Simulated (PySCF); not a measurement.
# C2H8AsB: core binding energies at several levels of theory

How much do the core binding energies of C2H8AsB (`B[AsH]CC`) depend on the level of theory, and what does each level cost?

Programs: PySCF 2.14.0, with density-fitted response routines of our own. Each step states its level of theory. These are calculated values for one molecule in the gas phase, unless marked as measured. Atoms count from 0, in the outputs and in this text.

## (1) The molecule as given

12 atoms, charge 0, multiplicity 1; geometry from: GFN2-xTB. The atoms were then displaced at random by about 0.01 Å, so the start is not that level's minimum.

Bonds of the start (Å): B0–As1 2.00, As1–C2 2.02, C2–C3 1.48, B0–H4 1.16, B0–H5 1.14, As1–H6 1.51, C2–H7 1.09, C2–H8 1.07, C3–H9 1.11, C3–H10 1.08, C3–H11 1.11.

## (2) Relaxing the molecule at PBE0-D3(BJ)/def2-SVP

What the job is given:

```
{"job": {"xc": "PBE0", "basis": "def2-SVP", "d3": "d3bj", "grid": 1, "shake": 0.01, "kind": "geom"}, "charge": 0, "multiplicity": 1}
B      2.462910    -0.313210     0.459130
As     0.810240     0.684730     0.994930
C     -0.570930    -0.431470     0.040350
C     -1.883320     0.244470    -0.000860
H      3.441570     0.263750     0.208760
H      2.458570    -1.455150     0.469710
H      0.918420     1.759000    -0.058150
H     -0.604020    -1.372150     0.584780
H     -0.212110    -0.650150    -0.945250
H     -2.645500    -0.388640    -0.502620
H     -1.862550     1.192730    -0.513510
H     -2.273600     0.437810     1.018420
```

Command:

```sh
OMP_NUM_THREADS=1 python probes_run.py task.json out
```

This one command runs all jobs of the session in turn.

The log of the run:

```text
step   0  E = -2340.95774828  max force = 0.035934
step   1  E = -2340.96390430  max force = 0.006434
step   2  E = -2340.96420467  max force = 0.001932
step   3  E = -2340.96429510  max force = 0.001354
step   4  E = -2340.96434738  max force = 0.001517
step   5  E = -2340.96436623  max force = 0.000469
step   6  E = -2340.96437387  max force = 0.000409
optimisation converged
```

Wall time 34 s (1 thread of Arm Neoverse V2, shared host); peak memory 0.45 GiB.

The steps of the relaxation:

| step | energy from step 0 (eV) | largest force component (eV/Å) |
| --- | --- | --- |
| 0 | 0.0000 | 1.8478 |
| 1 | -0.1675 | 0.3308 |
| 2 | -0.1757 | 0.0993 |
| 3 | -0.1781 | 0.0696 |
| 4 | -0.1796 | 0.0780 |
| 5 | -0.1801 | 0.0241 |
| 6 | -0.1803 | 0.0210 |

Distances of close pairs at the start and the end, largest changes first:

```
  bond  before (Å)  after (Å)  change (Å)
 B0–H5       1.142      1.209      +0.067
 B0–H4       1.163      1.207      +0.044
 C2–C3       1.477      1.519      +0.042
As1–C2       2.016      1.974      -0.042
B0–As1       2.004      1.965      -0.039
 C2–H8       1.071      1.099      +0.028
C3–H10       1.078      1.102      +0.023
 C2–H7       1.087      1.102      +0.014
```

The final coordinates are the input of the step that follows.

```csv
at the end point,value
point group (found at 0.08 Å tolerance),C1
"rotational constants (GHz, main isotopes)","12.395, 2.632, 2.286"
dipole moment (D),1.42
```

## (3) X-ray photoelectron lines: SCAN, X2C

What the job is given:

```
{"job": {"kind": "xps"}, "charge": 0, "multiplicity": 1}
B      2.609694    -0.324693     0.380982
As     0.938338     0.652149     0.715334
C     -0.506156    -0.393902    -0.131704
C     -1.852801     0.303512    -0.049104
H      3.645426     0.288223     0.286575
H      2.622299    -1.531260     0.454828
H      1.054154     1.821057    -0.243853
H     -0.520762    -1.352173     0.411383
H     -0.233710    -0.616458    -1.173378
H     -2.644862    -0.316964    -0.497854
H     -1.844921     1.264802    -0.586961
H     -2.138440     0.511020     0.993614
```

With the program's defaults for keys left out, this is: delta-SCF UKS SCAN, pcX-2 on the ionised atom, pcseg-1 elsewhere, spin-free X2C.

The log of the run:

```text
ground state, core basis on atom 0 (B), 140 functions
  cycle   1  E = -2361.18146665  |g| = 3.71e-01
  cycle   2  E = -2361.15109044  |g| = 4.93e-01
  cycle   3  E = -2361.22207919  |g| = 6.66e-02
  cycle   4  E = -2361.22334860  |g| = 2.95e-02
  cycle   5  E = -2361.22359765  |g| = 8.84e-03
  cycle   6  E = -2361.22362407  |g| = 3.87e-03
  cycle   7  E = -2361.22363055  |g| = 9.09e-04
  cycle   8  E = -2361.22362988  |g| = 2.22e-04
  E(ground) = -2361.13121460 Eh
hole in B 1s of atom 0
  cycle   1  E = -2353.59991376  |g| = 1.15e+00
  cycle   2  E = -2351.81812203  |g| = 1.94e+00
  cycle   3  E = -2353.82313472  |g| = 5.11e-01
  cycle   4  E = -2353.81544313  |g| = 5.42e-01
  cycle   5  E = -2354.03284915  |g| = 1.07e-01
  cycle   6  E = -2354.03811322  |g| = 8.91e-02
  cycle   7  E = -2354.04455754  |g| = 4.17e-02
  cycle   8  E = -2354.04618621  |g| = 4.18e-02
  cycle   9  E = -2354.04797541  |g| = 3.32e-02
  cycle  10  E = -2354.04908176  |g| = 1.61e-02
  cycle  11  E = -2354.04927698  |g| = 4.03e-03
  cycle  12  E = -2354.04928947  |g| = 1.38e-03
  cycle  13  E = -2354.04929212  |g| = 5.52e-04
  cycle  14  E = -2354.04929056  |g| = 2.31e-04
  E(ion) = -2353.95624548 Eh   <S^2> = 1.2854   hole on atom = 1.000   binding energy = 195.241 eV
ground state, core basis on atom 2 (C), 140 functions
  cycle   1  E = -2361.23412628  |g| = 5.85e-02
  cycle   2  E = -2361.23387807  |g| = 3.16e-02
  cycle   3  E = -2361.23385255  |g| = 3.17e-02
  cycle   4  E = -2361.23425874  |g| = 3.99e-03
  cycle   5  E = -2361.23426301  |g| = 7.98e-04
  cycle   6  E = -2361.23426356  |g| = 1.58e-04
  E(ground) = -2361.13989142 Eh
hole in C 1s of atom 2
  cycle   1  E = -2349.96833299  |g| = 1.51e+00
  cycle   2  E = -2349.02962080  |g| = 1.97e+00
  cycle   3  E = -2350.48648991  |g| = 3.76e-01
  cycle   4  E = -2350.54050876  |g| = 1.44e-01
  cycle   5  E = -2350.55196375  |g| = 5.52e-02
  cycle   6  E = -2350.55416855  |g| = 1.31e-02
  cycle   7  E = -2350.55429454  |g| = 4.33e-03
  cycle   8  E = -2350.55430927  |g| = 1.24e-03
  cycle   9  E = -2350.55431119  |g| = 7.24e-04
  cycle  10  E = -2350.55431062  |g| = 2.77e-04
  E(ion) = -2350.45919590 Eh   <S^2> = 0.7725   hole on atom = 1.000   binding energy = 290.637 eV
ground state, core basis on atom 3 (C), 140 functions
  cycle   1  E = -2361.23245303  |g| = 5.72e-02
  cycle   2  E = -2361.23238856  |g| = 2.18e-02
  cycle   3  E = -2361.23237089  |g| = 2.32e-02
  cycle   4  E = -2361.23251151  |g| = 3.27e-03
  cycle   5  E = -2361.23251593  |g| = 2.10e-04
  E(ground) = -2361.13823110 Eh
hole in C 1s of atom 3
  cycle   1  E = -2349.98567411  |g| = 1.50e+00
  cycle   2  E = -2349.29424449  |g| = 1.81e+00
  cycle   3  E = -2350.48751609  |g| = 3.48e-01
  cycle   4  E = -2350.52464128  |g| = 1.79e-01
  cycle   5  E = -2350.54500560  |g| = 5.80e-02
  cycle   6  E = -2350.54683934  |g| = 1.20e-02
  cycle   7  E = -2350.54692511  |g| = 5.11e-03
  cycle   8  E = -2350.54694095  |g| = 1.44e-03
  cycle   9  E = -2350.54694455  |g| = 8.40e-04
  cycle  10  E = -2350.54694533  |g| = 2.83e-04
  E(ion) = -2350.45177516 Eh   <S^2> = 0.7683   hole on atom = 1.000   binding energy = 290.793 eV
```

Run time: 18 s. Hardware: 1 thread of Arm Neoverse V2, shared host; peak memory 0.45 GiB.

The holes in one table. −ε is the ground-state orbital energy:

```
     hole  stands for              environment          ΔSCF (eV)  −ε (eV)   ⟨S²⟩
B1s on B0          B0  boron bonded to As, 2 H  195.24 (doubtful)    180.5  1.285
C1s on C2          C2     sp3 CH2 bonded to As             290.64    274.2  0.772
C1s on C3          C3            methyl carbon             290.79    273.7  0.768
```

Doubtful: the ion did not converge, its hole moved, or its ⟨S²⟩ is well above 0.75.

## (4) Core-electron binding energies: B3LYP, X2C

The job, as its differences from that of step 3:

```diff
@@ -1,2 +1,2 @@
-{"job": {"kind": "xps"}, "charge": 0, "multiplicity": 1}
+{"job": {"kind": "xps", "xc": "B3LYP"}, "charge": 0, "multiplicity": 1}
 B      2.609694    -0.324693     0.380982
```

With the program's defaults for keys left out, this is: delta-SCF UKS B3LYP, pcX-2 on the ionised atom, pcseg-1 elsewhere, spin-free X2C.

The log of the run:

```text
ground state, core basis on atom 0 (B), 140 functions
  cycle   1  E = -2361.04911549  |g| = 2.86e-01
  cycle   2  E = -2361.04302414  |g| = 3.36e-01
  cycle   3  E = -2361.07433029  |g| = 4.71e-02
  cycle   4  E = -2361.07489952  |g| = 2.20e-02
  cycle   5  E = -2361.07504567  |g| = 4.30e-03
  cycle   6  E = -2361.07505111  |g| = 1.32e-03
  cycle   7  E = -2361.07505253  |g| = 3.23e-04
  E(ground) = -2361.07779622 Eh
hole in B 1s of atom 0
  cycle   1  E = -2353.43667136  |g| = 1.16e+00
  cycle   2  E = -2351.92659418  |g| = 1.85e+00
  cycle   3  E = -2353.70018890  |g| = 4.79e-01
  cycle   4  E = -2353.77114899  |g| = 3.92e-01
  cycle   5  E = -2353.87872079  |g| = 4.37e-02
  cycle   6  E = -2353.88030805  |g| = 6.22e-02
  cycle   7  E = -2353.88208221  |g| = 3.65e-02
  cycle   8  E = -2353.88381335  |g| = 6.26e-02
  cycle   9  E = -2353.88355635  |g| = 3.94e-02
  cycle  10  E = -2353.88169252  |g| = 3.81e-02
  cycle  11  E = -2353.88184648  |g| = 4.10e-02
  cycle  12  E = -2353.88202030  |g| = 4.25e-02
  cycle  13  E = -2353.88208377  |g| = 4.64e-02
  cycle  14  E = -2353.88269230  |g| = 4.15e-02
  cycle  15  E = -2353.88391858  |g| = 1.17e-02
  cycle  16  E = -2353.88323737  |g| = 2.95e-02
  cycle  17  E = -2353.82117487  |g| = 5.33e-01
  cycle  18  E = -2353.81916490  |g| = 5.40e-01
  cycle  19  E = -2353.77538517  |g| = 6.81e-01
  cycle  20  E = -2353.85028700  |g| = 4.09e-01
  cycle  21  E = -2353.80892595  |g| = 5.77e-01
  cycle  22  E = -2353.72001303  |g| = 8.22e-01
  cycle  23  E = -2353.70875236  |g| = 8.46e-01
  cycle  24  E = -2353.84403513  |g| = 4.37e-01
  cycle  25  E = -2353.82930900  |g| = 5.00e-01
  cycle  26  E = -2353.81367334  |g| = 5.60e-01
  cycle  27  E = -2353.88356637  |g| = 3.17e-02
  cycle  28  E = -2353.88441288  |g| = 1.34e-02
  cycle  29  E = -2353.88458103  |g| = 1.35e-02
  cycle  30  E = -2353.88317737  |g| = 2.98e-02
  cycle  31  E = -2353.88347028  |g| = 2.23e-02
  cycle  32  E = -2353.88432945  |g| = 1.44e-01
  cycle  33  E = -2353.88292262  |g| = 3.61e-02
  cycle  34  E = -2353.88479206  |g| = 1.66e-02
  cycle  35  E = -2353.88527325  |g| = 2.97e-02
  cycle  36  E = -2353.88412196  |g| = 1.05e-02
  cycle  37  E = -2353.88279509  |g| = 3.94e-02
  cycle  38  E = -2353.88279388  |g| = 3.94e-02
  cycle  39  E = -2353.88277267  |g| = 4.00e-02
  cycle  40  E = -2353.88278888  |g| = 3.96e-02
  cycle  41  E = -2353.88332107  |g| = 2.59e-02
  cycle  42  E = -2353.88306723  |g| = 3.21e-02
  cycle  43  E = -2353.88306747  |g| = 3.21e-02
  cycle  44  E = -2353.88311440  |g| = 3.10e-02
  cycle  45  E = -2353.88305910  |g| = 3.23e-02
  cycle  46  E = -2353.88290023  |g| = 3.65e-02
  cycle  47  E = -2353.88286269  |g| = 3.79e-02
  cycle  48  E = -2353.88288725  |g| = 3.72e-02
  cycle  49  E = -2353.88291885  |g| = 3.63e-02
  cycle  50  E = -2353.88291008  |g| = 3.67e-02
hole again with damping 0.5
  cycle   1  E = -2353.43667136  |g| = 1.16e+00
  cycle   2  E = -2351.92659418  |g| = 1.85e+00
  cycle   3  E = -2353.17795487  |g| = 9.26e-01
  cycle   4  E = -2353.46116332  |g| = 7.72e-01
  cycle   5  E = -2353.56747166  |g| = 6.25e-01
  cycle   6  E = -2352.16444453  |g| = 1.65e+00
  cycle   7  E = -2353.83281977  |g| = 2.52e-01
  cycle   8  E = -2353.87830497  |g| = 5.22e-02
  cycle   9  E = -2353.87996824  |g| = 3.96e-02
  cycle  10  E = -2353.88200433  |g| = 4.45e-02
  cycle  11  E = -2353.87914529  |g| = 1.93e-01
  cycle  12  E = -2353.81730391  |g| = 5.51e-01
  cycle  13  E = -2353.67916373  |g| = 9.23e-01
  cycle  14  E = -2353.72585271  |g| = 8.19e-01
  cycle  15  E = -2353.78032641  |g| = 6.74e-01
  cycle  16  E = -2353.77932823  |g| = 6.77e-01
  cycle  17  E = -2353.83273346  |g| = 4.92e-01
  cycle  18  E = -2353.87609097  |g| = 2.40e-01
  cycle  19  E = -2353.87048732  |g| = 2.82e-01
  cycle  20  E = -2353.88186166  |g| = 1.25e-01
  cycle  21  E = -2353.87584331  |g| = 1.78e-01
  cycle  22  E = -2353.85658366  |g| = 3.53e-01
  cycle  23  E = -2353.86259663  |g| = 3.13e-01
  cycle  24  E = -2353.81786227  |g| = 5.31e-01
  cycle  25  E = -2353.76586342  |g| = 7.06e-01
  cycle  26  E = -2353.79837936  |g| = 6.06e-01
  cycle  27  E = -2353.76542686  |g| = 7.03e-01
  cycle  28  E = -2353.88046850  |g| = 1.31e-01
  cycle  29  E = -2353.87527019  |g| = 2.10e-01
  cycle  30  E = -2353.88271631  |g| = 4.71e-02
  cycle  31  E = -2353.88239428  |g| = 5.47e-02
  cycle  32  E = -2353.88052413  |g| = 1.21e-01
  cycle  33  E = -2353.88162613  |g| = 7.93e-02
  cycle  34  E = -2353.88211751  |g| = 6.05e-02
  cycle  35  E = -2353.88210444  |g| = 6.12e-02
  cycle  36  E = -2353.88250291  |g| = 4.75e-02
  cycle  37  E = -2353.88255959  |g| = 4.57e-02
  cycle  38  E = -2353.88261932  |g| = 4.39e-02
  cycle  39  E = -2353.88285410  |g| = 4.45e-02
  cycle  40  E = -2353.88290516  |g| = 3.99e-02
  cycle  41  E = -2353.88265764  |g| = 4.37e-02
  cycle  42  E = -2353.88254016  |g| = 4.61e-02
  cycle  43  E = -2353.88286929  |g| = 3.55e-02
  cycle  44  E = -2353.88321641  |g| = 1.87e-02
  cycle  45  E = -2353.88333411  |g| = 5.28e-03
  cycle  46  E = -2353.88334405  |g| = 1.47e-04
  E(ion) = -2353.88608701 Eh   <S^2> = 1.0895   hole on atom = 1.000   binding energy = 195.696 eV
ground state, core basis on atom 2 (C), 140 functions
  cycle   1  E = -2361.08288784  |g| = 4.26e-02
  cycle   2  E = -2361.08283074  |g| = 2.15e-02
  cycle   3  E = -2361.08285869  |g| = 1.84e-02
  cycle   4  E = -2361.08295030  |g| = 1.49e-03
  cycle   5  E = -2361.08295371  |g| = 3.30e-04
  E(ground) = -2361.08577565 Eh
hole in C 1s of atom 2
  cycle   1  E = -2349.82282372  |g| = 1.52e+00
  cycle   2  E = -2349.05616866  |g| = 1.90e+00
  cycle   3  E = -2350.35998020  |g| = 2.98e-01
  cycle   4  E = -2350.39665415  |g| = 8.65e-02
  cycle   5  E = -2350.40083050  |g| = 2.46e-02
  cycle   6  E = -2350.40127496  |g| = 5.16e-03
  cycle   7  E = -2350.40129643  |g| = 1.66e-03
  cycle   8  E = -2350.40129965  |g| = 7.26e-04
  cycle   9  E = -2350.40130002  |g| = 3.42e-04
  E(ion) = -2350.40411639 Eh   <S^2> = 0.7624   hole on atom = 1.000   binding energy = 290.663 eV
ground state, core basis on atom 3 (C), 140 functions
  cycle   1  E = -2361.08174200  |g| = 4.28e-02
  cycle   2  E = -2361.08172038  |g| = 1.74e-02
  cycle   3  E = -2361.08174325  |g| = 1.41e-02
  cycle   4  E = -2361.08179198  |g| = 1.42e-03
  cycle   5  E = -2361.08179108  |g| = 2.33e-04
  E(ground) = -2361.08464069 Eh
hole in C 1s of atom 3
  cycle   1  E = -2349.83850650  |g| = 1.51e+00
  cycle   2  E = -2349.34282514  |g| = 1.71e+00
  cycle   3  E = -2350.35927161  |g| = 2.68e-01
  cycle   4  E = -2350.38642592  |g| = 9.14e-02
  cycle   5  E = -2350.39133705  |g| = 3.04e-02
  cycle   6  E = -2350.39186040  |g| = 5.63e-03
  cycle   7  E = -2350.39188116  |g| = 1.79e-03
  cycle   8  E = -2350.39188518  |g| = 8.62e-04
  cycle   9  E = -2350.39188559  |g| = 3.97e-04
  E(ion) = -2350.39472760 Eh   <S^2> = 0.7599   hole on atom = 1.000   binding energy = 290.887 eV
```

Run time: 50 s. Hardware: 1 thread of Arm Neoverse V2, shared host; peak memory 0.56 GiB.

Binding energies by hole, beside the orbital energy of the ground state; the difference holds orbital relaxation and, for a density functional, its self-interaction error:

| hole | stands for | environment | ΔSCF (eV) | −ε (eV) | ⟨S²⟩ |
| --- | --- | --- | --- | --- | --- |
| B1s on B0 | B0 | boron bonded to As, 2 H | 195.70 (doubtful) | 184.1 | 1.089 |
| C1s on C2 | C2 | sp3 CH2 bonded to As | 290.66 | 277.5 | 0.762 |
| C1s on C3 | C3 | methyl carbon | 290.89 | 277.0 | 0.760 |

Doubtful: the ion did not converge, its hole moved, or its ⟨S²⟩ is well above 0.75.

## (5) Core holes by ΔSCF: PBE0, X2C

The job, as its differences from that of step 4:

```diff
@@ -1,2 +1,2 @@
-{"job": {"kind": "xps", "xc": "B3LYP"}, "charge": 0, "multiplicity": 1}
+{"job": {"kind": "xps", "xc": "PBE0"}, "charge": 0, "multiplicity": 1}
 B      2.609694    -0.324693     0.380982
```

Method: delta-SCF UKS PBE0, pcX-2 on the ionised atom, pcseg-1 elsewhere, spin-free X2C.

The log of the run:

```text
ground state, core basis on atom 0 (B), 140 functions
  cycle   1  E = -2360.58305058  |g| = 2.43e-01
  cycle   2  E = -2360.58417148  |g| = 2.52e-01
  cycle   3  E = -2360.60162584  |g| = 3.68e-02
  cycle   4  E = -2360.60194244  |g| = 1.88e-02
  cycle   5  E = -2360.60205291  |g| = 2.98e-03
  cycle   6  E = -2360.60205514  |g| = 9.25e-04
  cycle   7  E = -2360.60205895  |g| = 1.98e-04
  E(ground) = -2360.60445074 Eh
hole in B 1s of atom 0
  cycle   1  E = -2352.98643389  |g| = 1.16e+00
  cycle   2  E = -2351.66932094  |g| = 1.74e+00
  cycle   3  E = -2353.25134716  |g| = 4.74e-01
  cycle   4  E = -2353.35550975  |g| = 3.24e-01
  cycle   5  E = -2353.42852330  |g| = 4.10e-02
  cycle   6  E = -2353.43060155  |g| = 2.84e-02
  cycle   7  E = -2353.43204967  |g| = 1.89e-02
  cycle   8  E = -2353.43338133  |g| = 1.87e-02
  cycle   9  E = -2353.43573356  |g| = 1.64e-02
  cycle  10  E = -2353.43603728  |g| = 1.00e-02
  cycle  11  E = -2353.43602929  |g| = 3.65e-03
  cycle  12  E = -2353.43612084  |g| = 6.77e-04
  cycle  13  E = -2353.43612166  |g| = 3.92e-04
  E(ion) = -2353.43852251 Eh   <S^2> = 1.2365   hole on atom = 1.000   binding energy = 194.995 eV
ground state, core basis on atom 2 (C), 140 functions
  cycle   1  E = -2360.61082205  |g| = 5.83e-02
  cycle   2  E = -2360.61076965  |g| = 2.06e-02
  cycle   3  E = -2360.61074873  |g| = 2.22e-02
  cycle   4  E = -2360.61088381  |g| = 7.52e-04
  cycle   5  E = -2360.61088588  |g| = 1.62e-04
  E(ground) = -2360.61336734 Eh
hole in C 1s of atom 2
  cycle   1  E = -2349.36919911  |g| = 1.52e+00
  cycle   2  E = -2348.76197204  |g| = 1.78e+00
  cycle   3  E = -2349.90818972  |g| = 2.87e-01
  cycle   4  E = -2349.94347904  |g| = 7.45e-02
  cycle   5  E = -2349.94656834  |g| = 2.03e-02
  cycle   6  E = -2349.94686900  |g| = 4.64e-03
  cycle   7  E = -2349.94688797  |g| = 1.77e-03
  cycle   8  E = -2349.94689397  |g| = 7.53e-04
  cycle   9  E = -2349.94689458  |g| = 3.33e-04
  E(ion) = -2349.94937166 Eh   <S^2> = 0.7666   hole on atom = 1.000   binding energy = 290.182 eV
ground state, core basis on atom 3 (C), 140 functions
  cycle   1  E = -2360.60898713  |g| = 5.87e-02
  cycle   2  E = -2360.60896384  |g| = 1.82e-02
  cycle   3  E = -2360.60896482  |g| = 1.77e-02
  cycle   4  E = -2360.60904446  |g| = 1.57e-03
  cycle   5  E = -2360.60904562  |g| = 1.75e-04
  E(ground) = -2360.61154786 Eh
hole in C 1s of atom 3
  cycle   1  E = -2349.38744033  |g| = 1.51e+00
  cycle   2  E = -2349.04020148  |g| = 1.58e+00
  cycle   3  E = -2349.91130026  |g| = 2.52e-01
  cycle   4  E = -2349.93643088  |g| = 7.21e-02
  cycle   5  E = -2349.93946238  |g| = 2.46e-02
  cycle   6  E = -2349.93981520  |g| = 4.72e-03
  cycle   7  E = -2349.93983106  |g| = 1.84e-03
  cycle   8  E = -2349.93983518  |g| = 8.36e-04
  cycle   9  E = -2349.93983561  |g| = 3.65e-04
  E(ion) = -2349.94233446 Eh   <S^2> = 0.7629   hole on atom = 1.000   binding energy = 290.324 eV
```

Wall time 22 s (1 thread of Arm Neoverse V2, shared host); peak memory 0.54 GiB.

The holes in one table. −ε is the ground-state orbital energy:

| hole | stands for | environment | ΔSCF (eV) | −ε (eV) | ⟨S²⟩ |
| --- | --- | --- | --- | --- | --- |
| B1s on B0 | B0 | boron bonded to As, 2 H | 194.99 (doubtful) | 185.1 | 1.236 |
| C1s on C2 | C2 | sp3 CH2 bonded to As | 290.18 | 278.9 | 0.767 |
| C1s on C3 | C3 | methyl carbon | 290.32 | 278.4 | 0.763 |

Doubtful: the ion did not converge, its hole moved, or its ⟨S²⟩ is well above 0.75.

(Part 1 of 2 ends here.)
